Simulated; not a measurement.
This script makes vertical energies of changing the electron count of C₂H₆O₂Si, SMILES C1OC[SiH2]O1 with the program, Python API.

`ip_c2h6o2si.py`
```python
'''Vertical ionisation energy of C2H6O2Si.'''

from dataclasses import dataclass

import dft as az


@dataclass
class RunConfig:
    basis: str = 'def2-TZVP'
    functional: str = 'CAM-B3LYP'


opts = RunConfig()


def energy_of(molecule, charge=0, unpaired=0):
    calc = (
        molecule.calculation()
        .basis(gaussian=opts.basis)
        .functional(opts.functional)
        .scf(lower_state_search='standard')
    )
    if charge:
        calc = calc.charge(charge)
    if unpaired:
        calc = calc.spin('collinear', total=unpaired)
    return calc.run(threads=1, backend='cpu').report['free_energy_ev']

geometry_ang = [
    ('C', (-0.7443, 1.1444, 0.2033)),
    ('O', (-0.0501, 0.5833, 1.2756)),
    ('C', (0.3966, -0.6992, 0.8166)),
    ('Si', (0.5769, -0.6132, -1.0307)),
    ('O', (-0.3214, 0.8251, -1.1395)),
    ('H', (-0.7322, 2.2927, 0.3009)),
    ('H', (-1.8188, 0.8974, 0.2911)),
    ('H', (-0.2424, -1.4413, 1.1687)),
    ('H', (1.4041, -0.8738, 1.3379)),
    ('H', (1.8806, -0.4679, -1.5397)),
    ('H', (-0.2837, -1.7046, -1.6636)),
]
geometry = az.Crystal.molecule()
for symbol, xyz in geometry_ang:
    geometry = geometry.atom(symbol, xyz)

# delta-SCF style differences, no relaxation
parent = energy_of(geometry, 0, 0)
cation = energy_of(geometry, 1, 1)
print(f'E(N)   = {parent:.5f} eV')
print(f'E(N-1) = {cation:.5f} eV  (1 unpaired)')
print(f'vertical ionisation energy {cation - parent:.3f} eV')
```

What does it cost to change the electron count at this fixed geometry?

At this unrelaxed geometry removing an electron costs 9.86 eV.

The run itself:

```console
$ python ip_c2h6o2si.py
E(N)   = -14143.79056 eV
E(N-1) = -14133.93297 eV  (1 unpaired)
vertical ionisation energy 9.858 eV
```

Notes:
- The settings weren't tested for convergence.
- The geometry is a force-field or estimated start, not a minimum of this method, and the basis set is short of its limit. All parts are taken at fixed geometry, without zero-point energy. At an unrelaxed start these energies can be a whole eV from those at the minimum, and a small affinity can change sign.
- Hardware and time: 37 s on 1 thread of Arm Neoverse V1, on a shared host, peak memory 0.69 GiB.
